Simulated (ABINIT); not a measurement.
The system is SrScIr2.

```
CELL_PARAMETERS angstrom
4.38441 0.00000 0.00000
-2.19221 3.79701 0.00000
0.00000 0.00000 4.64015
ATOMIC_POSITIONS crystal
Sr 0.66667 0.33333 0.50000
Sc 0.33333 0.66667 0.50000
Ir 0.33333 0.66667 0.00000
Ir 0.66667 0.33333 0.00000
```

The cell was built by a generator and needn't be a form met in nature.

- Program: ABINIT 10.8.3 (patched build)
- Task: relaxation of cell and atoms
- Functional: PBE
- Potentials or basis: JTH PAW PBE v2.0
- Cutoff: 463 eV
- k mesh: 7 × 7 × 6
- Occupations: fermi-dirac, width 0.05 eV
- Spin: no spin polarisation

At the start: pressure 37.6 GPa; volume 19.31 Å³/atom.

Problem. How do energy, volume and symmetry change on relaxing?

Solution. Over 7 steps the energy falls by 594.5 meV/atom and the volume is 24.95 Å³/atom (+29.2 %); space group P-6m2 (No. 187, to 0.05 Å).

The path:
```tsv
step	energy change (eV)	largest force (eV/Å)	pressure (GPa)	volume (Å³)
1	0.0000	0.0000	37.57	77.25
2	-1.7689	0.0000	14.63	86.42
3	-2.2752	0.0000	5.21	94.07
4	-2.3769	0.0000	0.50	99.10
5	-2.3780	0.0000	0.05	99.68
6	-2.3780	0.0000	0.01	99.76
7	-2.3780	0.0000	-0.01	99.82
```

Final structure:
```cif
data_structure
_symmetry_space_group_name_H-M 'P 1'
_symmetry_Int_Tables_number 1
_cell_length_a 4.6629
_cell_length_b 4.6629
_cell_length_c 5.3011
_cell_angle_alpha 90.000
_cell_angle_beta 90.000
_cell_angle_gamma 120.000
_cell_volume 99.82
loop_
_atom_site_label
_atom_site_type_symbol
_atom_site_fract_x
_atom_site_fract_y
_atom_site_fract_z
_atom_site_occupancy
Sr1 Sr 0.66667 0.33333 0.50000 1
Sc1 Sc 0.33333 0.66667 0.50000 1
Ir1 Ir 0.33333 0.66667 0.00000 1
Ir2 Ir 0.66667 0.33333 0.00000 1
```

Caveat: the volume moved by over 15 %; the atomic spheres overlap.

The PBE cell relaxation behind this (4 atoms in its input) took 18 min (wall time) on one thread of Arm Neoverse V2. The command was `abinit run.abi > log 2>&1`. The host was shared, so the time is rough.
